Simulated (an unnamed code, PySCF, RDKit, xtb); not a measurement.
**Isomers of C3H9ClSi3, a sample narrowed down**

Which of a sample of isomers of C3H9ClSi3 is the most stable in the gas at 298.15 K, and what are its properties? The sample is small against all isomers, and the most stable one of this formula need not be in it.

Plan: many cheap relaxations first (GFN2-xTB), then density-functional screening, relaxation at r2SCAN-D4/def2-SVP, vibrations (at GFN2-xTB) and a final energy. The numbers are computed, not measured.

**1. Possible bonding patterns**

Isomers were taken from a list of plausible structures; this is a sample, not all of them. That gives 5 candidates.

| label | SMILES | spin |
| --- | --- | --- |
| c076 | C#C[SiH2][SiH2][SiH2]CCl | singlet |
| c374 | CC#C[Si@@H]([SiH3])[SiH2]Cl | singlet |
| c514 | C#CC[Si@@H](Cl)[SiH2][SiH3] | singlet |
| c798 | C=C1C[Si@@H]([SiH3])[Si@@H]1Cl | singlet |
| c954 | C#CC[Si@@H]([SiH3])[SiH2]Cl | singlet |

Candidates are built by distance geometry, with a force field where one applies, in up to four conformers (letters a to d).

**2. First filter: tight binding**

All 16 starts are relaxed the same way. One of them, c954d (taken from a list of plausible isomers, embedded by distance geometry and MMFF94), in full:

start.xyz

```xyz
16
c954d
C     -1.675952     0.417299     1.267702
C     -0.939098    -0.220501     0.616724
C     -0.052720    -1.083927    -0.244241
Cl     0.477751     3.044675    -0.934801
Si     1.612798    -0.325958    -0.602325
Si     2.799202    -1.732079    -1.929134
Si     1.375219     1.527475    -1.982247
H     -2.301651     1.063971     1.856167
H      0.121209    -2.028804     0.262293
H     -0.515297    -1.323862    -1.166641
H      2.381284    -0.003576     0.689634
H      2.063317    -2.068232    -3.122819
H      3.030647    -3.058867    -1.177258
H      4.140333    -1.182453    -2.257936
H      2.668134     2.018174    -2.425508
H      0.536186     1.172791    -3.102340
```

Command:

```
$ xtb start.xyz --gfn 2 --opt
```

Standard output (excerpt; [...] marks lines left out):

```text
* xtb version 6.7.1
[...]
          :  # basis functions                  61          :
[...]
          :  # electrons                        40          :
[...]
          :  Hamiltonian                  GFN2-xTB          :
[...]
          :  net charge                          0          :
          :  unpaired electrons                  0          :
[...]
   *** convergence criteria satisfied after 17 iterations ***
[...]
   *** GEOMETRY OPTIMIZATION CONVERGED AFTER 98 ITERATIONS ***
[...]
   *** convergence criteria satisfied after 3 iterations ***
[...]
         ::                     SUMMARY                     ::
         :::::::::::::::::::::::::::::::::::::::::::::::::::::
         :: total energy             -20.698294031649 Eh    ::
         :: gradient norm              0.000718189646 Eh/a0 ::
         :: HOMO-LUMO gap              3.822019768457 eV    ::
         ::.................................................::
         :: SCC energy               -20.973398319506 Eh    ::
         :: -> isotropic ES            0.038483856107 Eh    ::
         :: -> anisotropic ES         -0.001125255397 Eh    ::
         :: -> anisotropic XC          0.012407020557 Eh    ::
         :: -> dispersion             -0.014134979241 Eh    ::
         :: repulsion energy           0.275104287857 Eh    ::
         :: add. restraining           0.000000000000 Eh    ::
         :: total charge              -0.000000000000 e     ::
         :::::::::::::::::::::::::::::::::::::::::::::::::::::
[...]
        20        2.0000           -0.3681707             -10.0184 (HOMO)
        21                         -0.2277141              -6.1964 (LUMO)
[...]
          | TOTAL ENERGY              -20.698294031649 Eh   |
          | GRADIENT NORM               0.000718189646 Eh/α |
          | HOMO-LUMO GAP               3.822019768457 eV   |
           -------------------------------------------------
[...]
```

**3. The minima found**

16 of the 16 relaxations converged; 1 ended on a minimum already found. 15 distinct structures remain:

| label | start | SMILES after | spin | energy (kcal/mol) |
| --- | --- | --- | --- | --- |
| c798a | drawn | C=C1C[Si@@H]([SiH3])[Si@@H]1Cl | singlet | 0.0 |
| c374b | drawn | CC#C[Si@@H]([SiH3])[SiH2]Cl | singlet | 0.4 |
| c374a | drawn | CC#C[Si@@H]([SiH3])[SiH2]Cl | singlet | 1.3 |
| c954d | drawn | C#CC[Si@@H]([SiH3])[SiH2]Cl | singlet | 9.4 |
| c954c | drawn | C#CC[Si@@H]([SiH3])[SiH2]Cl | singlet | 9.8 |
| c954b | drawn | C#CC[Si@@H]([SiH3])[SiH2]Cl | singlet | 9.8 |
| c514c | drawn | C#CC[Si@@H](Cl)[SiH2][SiH3] | singlet | 9.9 |
| c514a | drawn | C#CC[Si@@H](Cl)[SiH2][SiH3] | singlet | 10.1 |
| c954a | drawn | C#CC[Si@@H]([SiH3])[SiH2]Cl | singlet | 10.3 |
| c514b | drawn | C#CC[Si@@H](Cl)[SiH2][SiH3] | singlet | 10.9 |
| c514d | drawn | C#CC[Si@@H](Cl)[SiH2][SiH3] | singlet | 11.9 |
| c076a | drawn | C#C[SiH2][SiH2][SiH2]CCl | singlet | 45.8 |
| c076c | drawn | C#C[SiH2][SiH2][SiH2]CCl | singlet | 46.4 |
| c076b | drawn | C#C[SiH2][SiH2][SiH2]CCl | singlet | 46.5 |
| c076d | drawn | C#C[SiH2][SiH2][SiH2]CCl | singlet | 48.9 |

**4. Screening with a density functional**

A choice of the minima (the low ones first, few conformers of a pattern, up to a cap) and the lowest that fell apart get a single point at r2SCAN-D4/def2-SVP on the tight-binding geometry, and one at HF/STO-3G for comparison. The lowest singlets are also tried as triplets at the same geometry (label ending in t). Within 30 kcal/mol but not screened, among others: c954b, c954a, c514b, c514d. The first, c798a:

input.yaml

```yaml
crystal:
  periodic: [false, false, false]
  atoms:
    - {symbol: C, position_ang: [-2.368766, -2.004111, 0.105002]}
    - {symbol: C, position_ang: [-1.662101, -0.890988, 0.206240]}
    - {symbol: C, position_ang: [-1.356927, 0.047097, -0.943065]}
    - {symbol: Cl, position_ang: [0.440051, -1.542440, 2.661154]}
    - {symbol: Si, position_ang: [0.116957, 1.045838, -0.181642]}
    - {symbol: Si, position_ang: [-0.009620, 3.339437, -0.447124]}
    - {symbol: Si, position_ang: [-0.677086, -0.164818, 1.665665]}
    - {symbol: H, position_ang: [-2.534843, -2.648619, 0.952774]}
    - {symbol: H, position_ang: [-2.813178, -2.325418, -0.826703]}
    - {symbol: H, position_ang: [-2.223661, 0.682373, -1.139350]}
    - {symbol: H, position_ang: [-1.159364, -0.495636, -1.866956]}
    - {symbol: H, position_ang: [1.368658, 0.498366, -0.749642]}
    - {symbol: H, position_ang: [1.140894, 3.993978, 0.177791]}
    - {symbol: H, position_ang: [-0.028498, 3.767607, -1.847873]}
    - {symbol: H, position_ang: [-1.212752, 3.896253, 0.176101]}
    - {symbol: H, position_ang: [-1.533112, 0.430811, 2.697375]}
basis:
  gaussian: {orbitals: def2-SVP}
hamiltonian: {xc: {name: r2SCAN}, dispersion: d4}
magnetization: {spin_polarized: false, initial_magnetization: 0}
scf: {lower_state_search: off}
```

Command:

```
$ dft run input.yaml --threads 4 --pin off --max-ram 7830MiB --events-out events.jsonl --progress --plain --runs-dir runs
```

Standard output (excerpt; [...] marks lines left out):

```text
Warning: RAYON_NUM_THREADS=4 ignored (pool sized by the plan → 4); use --threads N
Functional definition: r2SCAN
  name "r2SCAN"
[...]
1779 factors; their error is unknown
[...]
mean field -39394.72220551 eV, -1447.7293383508 hartree, gradient 9.8e-6 eV, S^2 0.000000; 0 other end points of the search recorded, 0 dependent functions left out
reference -39394.72221858 eV, -1447.7293388311 hartree; 43, 43 occupied and 116, 116 virtual orbitals, 1779 factors
Total energy: -39394.85628342 eV, -1447.7342656231 hartree
Checks for a lower state left out: stability, starts, cluster_reference, orbital_swaps, neighbouring_geometries, increment
```

It took 2.7 s on 4 threads of Arm Neoverse V1, shared host; peak memory 0.23 GiB.

Relative energies in kcal/mol, each column from its lowest structure that stays in one piece:

| label | SMILES | spin | GFN2-xTB | HF/STO-3G | r2SCAN-D4/def2-SVP |
| --- | --- | --- | --- | --- | --- |
| c798a | C=C1C[Si@@H]([SiH3])[Si@@H]1Cl | singlet | 0.0 | 0.0 | 0.0 |
| c374b | CC#C[Si@@H]([SiH3])[SiH2]Cl | singlet | 0.4 | 6.2 | 11.4 |
| c374a | CC#C[Si@@H]([SiH3])[SiH2]Cl | singlet | 1.3 | 6.5 | 11.7 |
| c514a | C#CC[Si@@H](Cl)[SiH2][SiH3] | singlet | 10.1 | 18.1 | 19.6 |
| c514c | C#CC[Si@@H](Cl)[SiH2][SiH3] | singlet | 9.9 | 19.5 | 19.6 |
| c954c | C#CC[Si@@H]([SiH3])[SiH2]Cl | singlet | 9.8 | 20.6 | 23.1 |
| c954d | C#CC[Si@@H]([SiH3])[SiH2]Cl | singlet | 9.4 | 20.8 | 23.5 |
| c798at | C=C1C[Si@@H]([SiH3])[Si@@H]1Cl | triplet | – | – | 82.4 |
| c374bt | CC#C[Si@@H]([SiH3])[SiH2]Cl | triplet | – | – | 123.8 |

Measured from c798a, GFN2-xTB misplaces c954d by 14 kcal/mol against r2SCAN-D4/def2-SVP, so minima dropped on its energies alone could hide the lowest isomer.

**5. Relaxing the best candidates**

3 candidates are relaxed at r2SCAN-D4/def2-SVP (chosen among the lowest in one piece, one conformer a pattern). The first, c798a:

Edit input.yaml of step 4 so:

```diff
@@ -20,5 +20,10 @@
 basis:
-  gaussian: {orbitals: def2-SVP}
-hamiltonian: {xc: {name: r2SCAN}, dispersion: d4}
-magnetization: {spin_polarized: false, initial_magnetization: 0}
-scf: {lower_state_search: off}
+  gaussian:
+    orbitals: def2-SVP
+hamiltonian:
+  xc: {name: r2SCAN}
+  dispersion: d4
+scf:
+  lower_state_search: off
+relax:
+  f_tol: 0.006
```

Command:

```
$ dft run input.yaml --threads 4 --pin off --max-ram 7830MiB --events-out events.jsonl --progress --plain --runs-dir runs
```

Standard output (excerpt; [...] marks lines left out):

```text
Warning: RAYON_NUM_THREADS=4 ignored (pool sized by the plan → 4); use --threads N
[...]
Functional definition: r2SCAN
  name "r2SCAN"
[...]
1779 factors; their error is unknown
[...]
mean field -39394.72220460 eV, -1447.7293383173 hartree, gradient 4.3e-6 eV, S^2 0.000000; 0 other end points of the search recorded, 0 dependent functions left out
[...]
reference -39394.72221767 eV, -1447.7293387976 hartree; 43, 43 occupied and 116, 116 virtual orbitals, 1779 factors
[...]
Atom 12 at     1.381163     3.796462     0.263952 Å, force     0.001773     0.001245     0.000530 eV/Å
Atom 13 at     0.276589     3.738143    -1.900490 Å, force     0.000160    -0.000439    -0.001311 eV/Å
Atom 14 at    -1.041302     3.963740     0.127171 Å, force    -0.003642     0.001712     0.001510 eV/Å
Atom 15 at    -1.744063     0.750507     2.527508 Å, force    -0.000552    -0.000810    -0.000520 eV/Å
Dipole moment:    -0.153648     0.128294    -0.292099 e Å
Checks for a lower state left out: stability, starts, cluster_reference, orbital_swaps, neighbouring_geometries, increment
```

Run time: 50 s. Hardware: 4 threads of Arm Neoverse V1, shared host; peak memory 0.24 GiB.

Energy change by step (eV): 0.0000, -0.1468, -0.1625, -0.1732, -0.1858, -0.1947, -0.2018, -0.2084, -0.2118, -0.2132, -0.2146, -0.2150, -0.2150, -0.2152, -0.2152, -0.2152.

After the run. Bond lengths: C1–C2 1.342 Å, C2–C3 1.523 Å, C3–Si5 1.941 Å, Si5–Si6 2.343 Å, C2–Si7 1.888 Å, Cl4–Si7 2.078 Å, Si5–Si7 2.349 Å, C1–H8 1.095 Å, C1–H9 1.098 Å, C3–H10 1.107 Å, C3–H11 1.103 Å, Si5–H12 1.496 Å, Si6–H13 1.495 Å, Si6–H14 1.496 Å, Si6–H15 1.495 Å, Si7–H16 1.494 Å. Some angles: C1–C2–C3 126.6°, C1–C2–Si7 129.7°, C3–C2–Si7 101.3°, C2–C3–Si5 97.0°, C3–Si5–Si6 117.7°, C3–Si5–Si7 75.6°, Si6–Si5–Si7 123.9°, C2–Si7–Cl4 115.8°, C2–Si7–Si5 75.1°, Cl4–Si7–Si5 126.0°.

**6. Ranking at r2SCAN-D4/def2-SVP**

| label | spin | r2SCAN-D4/def2-SVP (kcal/mol) | r2SCAN-D4/def2-SVP, relaxed (kcal/mol) | time |
| --- | --- | --- | --- | --- |
| c798a | singlet | 0.0 | 0.0 | 50 s |
| c374b | singlet | 11.4 | 11.5 | 38 s |
| c514a | singlet | 19.6 | 19.8 | 59 s |

c798a: Bond lengths: C1–C2 1.342 Å, C2–C3 1.523 Å, C3–Si5 1.941 Å, Si5–Si6 2.343 Å, C2–Si7 1.888 Å, Cl4–Si7 2.078 Å, Si5–Si7 2.349 Å, C1–H8 1.095 Å, C1–H9 1.098 Å, C3–H10 1.107 Å, C3–H11 1.103 Å, Si5–H12 1.496 Å, Si6–H13 1.495 Å, Si6–H14 1.496 Å, Si6–H15 1.495 Å, Si7–H16 1.494 Å. Some angles: C1–C2–C3 126.6°, C1–C2–Si7 129.7°, C3–C2–Si7 101.3°, C2–C3–Si5 97.0°, C3–Si5–Si6 117.7°, C3–Si5–Si7 75.6°, Si6–Si5–Si7 123.9°, C2–Si7–Cl4 115.8°, C2–Si7–Si5 75.1°, Cl4–Si7–Si5 126.0°.

c374b: Bond lengths: C1–C2 1.449 Å, C2–C3 1.225 Å, C3–Si5 1.821 Å, Si5–Si6 2.350 Å, Cl4–Si7 2.089 Å, Si5–Si7 2.348 Å, C1–H8 1.102 Å, C1–H9 1.102 Å, C1–H10 1.102 Å, Si5–H11 1.499 Å, Si6–H12 1.495 Å, Si6–H13 1.496 Å, Si6–H14 1.492 Å, Si7–H15 1.492 Å, Si7–H16 1.494 Å. Some angles: C1–C2–C3 179.7°, C2–C3–Si5 177.0°, C3–Si5–Si6 109.5°, C3–Si5–Si7 108.8°, Si6–Si5–Si7 107.4°, Cl4–Si7–Si5 106.5°, C2–C1–H8 111.0°, C2–C1–H9 111.1°, C2–C1–H10 111.1°, C3–Si5–H11 110.9°.

c514a: Bond lengths: C1–C2 1.217 Å, C2–C3 1.449 Å, C3–Si5 1.902 Å, Cl4–Si5 2.091 Å, Si5–Si6 2.344 Å, Si6–Si7 2.347 Å, C1–H8 1.074 Å, C3–H9 1.105 Å, C3–H10 1.105 Å, Si5–H11 1.491 Å, Si6–H12 1.497 Å, Si6–H13 1.495 Å, Si7–H14 1.495 Å, Si7–H15 1.494 Å, Si7–H16 1.495 Å. Some angles: C1–C2–C3 175.2°, C2–C3–Si5 108.0°, C3–Si5–Cl4 107.5°, C3–Si5–Si6 110.1°, Cl4–Si5–Si6 107.0°, Si5–Si6–Si7 106.7°, C2–C1–H8 178.1°, C2–C3–H9 111.9°, C2–C3–H10 111.4°, Si5–C3–H9 109.6°.

**7. Vibrations and thermal terms**

The lowest few in one piece go on as finalists. In this search the thermal terms come from GFN2-xTB at its own nearest minimum. The first, c798a:

start.xyz

```xyz
16
c798a
C     -2.015200    -2.214408     0.003911
C     -1.751113    -0.915674     0.213368
C     -1.704259     0.183155    -0.840756
Cl     0.214076    -1.347110     2.905808
Si    -0.038682     0.994244    -0.261862
Si     0.169148     3.318801    -0.468585
Si    -0.862513    -0.083869     1.656230
H     -1.910843    -2.950533     0.808264
H     -2.327259    -2.589982    -0.979413
H     -2.519355     0.916710    -0.691480
H     -1.761026    -0.179834    -1.881026
H      1.121291     0.249380    -0.842854
H      1.381163     3.796462     0.263952
H      0.276589     3.738143    -1.900490
H     -1.041302     3.963740     0.127171
H     -1.744063     0.750507     2.527508
```

Command:

```
$ xtb start.xyz --gfn 2 --ohess tight
```

Standard output (excerpt; [...] marks lines left out):

```text
[...]
         ::                     SUMMARY                     ::
         :::::::::::::::::::::::::::::::::::::::::::::::::::::
         :: total energy             -20.713205202203 Eh    ::
         :: gradient norm              0.000578165109 Eh/a0 ::
         :: HOMO-LUMO gap              3.287027554806 eV    ::
         ::.................................................::
         :: SCC energy               -20.933533718370 Eh    ::
         :: -> isotropic ES            0.035532066722 Eh    ::
         :: -> anisotropic ES          0.000079229447 Eh    ::
         :: -> anisotropic XC          0.009401880974 Eh    ::
         :: -> dispersion             -0.014458548327 Eh    ::
         :: repulsion energy           0.220328516167 Eh    ::
         :: add. restraining           0.000000000000 Eh    ::
         :: total charge               0.000000000000 e     ::
         :::::::::::::::::::::::::::::::::::::::::::::::::::::
[...]
          | TOTAL ENERGY              -20.713205202237 Eh   |
          | TOTAL ENTHALPY            -20.600305796776 Eh   |
          | TOTAL FREE ENERGY         -20.650967560774 Eh   |
          | GRADIENT NORM               0.000578271321 Eh/α |
[...]
```

**8. Thermal terms of the finalists**

As xtb prints them, at 298.15 K, with its own treatment of low modes:

| label | SMILES | spin | lowest mode (cm⁻¹) | zero-point (kcal/mol) | G − E (kcal/mol) |
| --- | --- | --- | --- | --- | --- |
| c798a | C=C1C[Si@@H]([SiH3])[Si@@H]1Cl | singlet | 25 | 62.9 | 39.1 |
| c374b | CC#C[Si@@H]([SiH3])[SiH2]Cl | singlet | 16i | 60.3 | 34.5 |
| c514a | C#CC[Si@@H](Cl)[SiH2][SiH3] | singlet | 21 | 59.8 | 35.0 |

c374b keeps an imaginary mode, a small one that points to a nearly free motion; the harmonic terms are rough for it.

**9. The final energy**

Single points at CCSD(T)/def2-SVP + MP2/def2-TZVPP - MP2/def2-SVP on the refined geometries decide the order.

c798a, CCSD(T)/def2-SVP:

input.yaml

```yaml
crystal:
  periodic: [false, false, false]
  atoms:
    - {symbol: C, position_ang: [-2.015200, -2.214408, 0.003911]}
    - {symbol: C, position_ang: [-1.751113, -0.915674, 0.213368]}
    - {symbol: C, position_ang: [-1.704259, 0.183155, -0.840756]}
    - {symbol: Cl, position_ang: [0.214076, -1.347110, 2.905808]}
    - {symbol: Si, position_ang: [-0.038682, 0.994244, -0.261862]}
    - {symbol: Si, position_ang: [0.169148, 3.318801, -0.468585]}
    - {symbol: Si, position_ang: [-0.862513, -0.083869, 1.656230]}
    - {symbol: H, position_ang: [-1.910843, -2.950533, 0.808264]}
    - {symbol: H, position_ang: [-2.327259, -2.589982, -0.979413]}
    - {symbol: H, position_ang: [-2.519355, 0.916710, -0.691480]}
    - {symbol: H, position_ang: [-1.761026, -0.179834, -1.881026]}
    - {symbol: H, position_ang: [1.121291, 0.249380, -0.842854]}
    - {symbol: H, position_ang: [1.381163, 3.796462, 0.263952]}
    - {symbol: H, position_ang: [0.276589, 3.738143, -1.900490]}
    - {symbol: H, position_ang: [-1.041302, 3.963740, 0.127171]}
    - {symbol: H, position_ang: [-1.744063, 0.750507, 2.527508]}
basis:
  gaussian:
    orbitals: def2-SVP
magnetization:
  spin_polarized: false
correlation:
  method: ccsd_t
  frozen_orbitals: {Si: 5, H: 0, C: 1, Cl: 5}
```

Command:

```
$ dft run input.yaml --threads 4 --pin off --max-ram 7830MiB --events-out events.jsonl --progress --plain --runs-dir runs
```

Standard output (excerpt; [...] marks lines left out):

```text
Warning: RAYON_NUM_THREADS=4 ignored (pool sized by the plan → 4); use --threads N
Functional definition: HF
  name "HF"
[...]
1566 factors; integrals over basis functions are off by at most 1.3e-3 eV
[...]
mean field -39310.71970292 eV, -1444.6423033195 hartree, gradient 1.5e-6 eV, S^2 0.000000; 0 other end points of the search recorded, 0 dependent functions left out; unrestricted orbitals would lower it
23 core orbitals not correlated: weight in the atoms' cores, before any rotation towards them, 1.000 or more for the frozen orbitals, at most 0.000 for the correlated occupied ones
reference -39310.71970292 eV, -1444.6423033195 hartree; 20, 20 occupied and 116, 116 virtual orbitals, 1566 factors
second order -22.46008862 eV of doubles, -0.00000000 eV of singles
cycle   1  -24.00536238 eV  change    -1.5e0 eV  update   1.2e-1
[...]
cycle   9  -24.88839848 eV  change   -2.9e-6 eV  update   2.2e-5
perturbative correction -0.87420217 eV, -0.0321263373 hartree
Total energy: -39336.48230358 eV, -1445.5890614311 hartree
```

It took 36 s on 4 threads of Arm Neoverse V1, shared host; peak memory 1.3 GiB.

**10. c798a at MP2/def2-TZVPP**

Edit input.yaml of step 9 so:

```diff
@@ -21,7 +21,8 @@
   gaussian:
-    orbitals: def2-SVP
+    orbitals: def2-TZVPP
 magnetization:
   spin_polarized: false
+  initial_magnetization: 0
 correlation:
-  method: ccsd_t
+  method: mp2
   frozen_orbitals: {Si: 5, H: 0, C: 1, Cl: 5}
```

Command:

```
$ dft run input.yaml --threads 4 --pin off --max-ram 7830MiB --events-out events.jsonl --progress --plain --runs-dir runs
```

Standard output (excerpt; [...] marks lines left out):

```text
Warning: RAYON_NUM_THREADS=4 ignored (pool sized by the plan → 4); use --threads N
Functional definition: HF
  name "HF"
[...]
2237 factors; integrals over basis functions are off by at most 1.0e-3 eV
[...]
mean field -39326.89980379 eV, -1445.2369110593 hartree, gradient 2.0e-6 eV, S^2 0.000000; 0 other end points of the search recorded, 0 dependent functions left out; unrestricted orbitals would lower it
23 core orbitals not correlated: weight in the atoms' cores, before any rotation towards them, 1.000 or more for the frozen orbitals, at most 0.000 for the correlated occupied ones
reference -39326.89980379 eV, -1445.2369110593 hartree; 20, 20 occupied and 344, 344 virtual orbitals, 2237 factors
second order -28.35503645 eV of doubles, -0.00000000 eV of singles
Total energy: -39355.25484025 eV, -1446.2789394292 hartree
```

It took 17 s on 4 threads of Arm Neoverse V1, shared host; peak memory 1.5 GiB.

**11. c374b at CCSD(T)/def2-SVP**

input.yaml

```yaml
crystal:
  periodic: [false, false, false]
  atoms:
    - {symbol: C, position_ang: [1.986206, 1.830537, 1.505646]}
    - {symbol: C, position_ang: [0.810948, 1.078836, 1.112410]}
    - {symbol: C, position_ang: [-0.181687, 0.439896, 0.784746]}
    - {symbol: Cl, position_ang: [-1.416572, 0.486066, -3.196407]}
    - {symbol: Si, position_ang: [-1.672166, -0.446294, 0.227510]}
    - {symbol: Si, position_ang: [-3.494372, 1.036905, 0.184003]}
    - {symbol: Si, position_ang: [-1.328577, -1.201335, -1.968717]}
    - {symbol: H, position_ang: [2.353220, 1.503067, 2.491914]}
    - {symbol: H, position_ang: [1.764552, 2.908340, 1.568804]}
    - {symbol: H, position_ang: [2.804392, 1.696356, 0.779436]}
    - {symbol: H, position_ang: [-1.959136, -1.619296, 1.114903]}
    - {symbol: H, position_ang: [-3.865174, 1.448894, 1.572416]}
    - {symbol: H, position_ang: [-4.674260, 0.375770, -0.454937]}
    - {symbol: H, position_ang: [-3.120401, 2.247281, -0.604748]}
    - {symbol: H, position_ang: [-0.003628, -1.855556, -2.173051]}
    - {symbol: H, position_ang: [-2.406136, -2.139711, -2.403870]}
basis:
  gaussian:
    orbitals: def2-SVP
correlation:
  method: ccsd_t
  frozen_orbitals: {Si: 5, H: 0, C: 1, Cl: 5}
```

Command:

```
$ dft run input.yaml --threads 4 --pin off --max-ram 7830MiB --events-out events.jsonl --progress --plain --runs-dir runs
```

Standard output (excerpt; [...] marks lines left out):

```text
Warning: RAYON_NUM_THREADS=4 ignored (pool sized by the plan → 4); use --threads N
Functional definition: HF
  name "HF"
[...]
1566 factors; integrals over basis functions are off by at most 1.1e-3 eV
[...]
mean field -39310.68896539 eV, -1444.6411737359 hartree, gradient 1.3e-6 eV, S^2 0.000000; 0 other end points of the search recorded, 0 dependent functions left out
23 core orbitals not correlated: weight in the atoms' cores, before any rotation towards them, 1.000 or more for the frozen orbitals, at most 0.000 for the correlated occupied ones
reference -39310.68896539 eV, -1444.6411737359 hartree; 20, 20 occupied and 116, 116 virtual orbitals, 1566 factors
second order -22.22032349 eV of doubles, -0.00000000 eV of singles
cycle   1  -23.69929626 eV  change    -1.5e0 eV  update   1.3e-1
[...]
cycle   9  -24.64070935 eV  change   -4.6e-6 eV  update   1.4e-5
perturbative correction -0.84183573 eV, -0.0309368926 hartree
Total energy: -39336.17151047 eV, -1445.5776399952 hartree
```

It took 37 s on 4 threads of Arm Neoverse V1, shared host; peak memory 1.3 GiB.

For c798a the log finds that unrestricted Hartree-Fock orbitals lie lower, a sign to watch the closed-shell reference there.

[end of part 1 of 2]
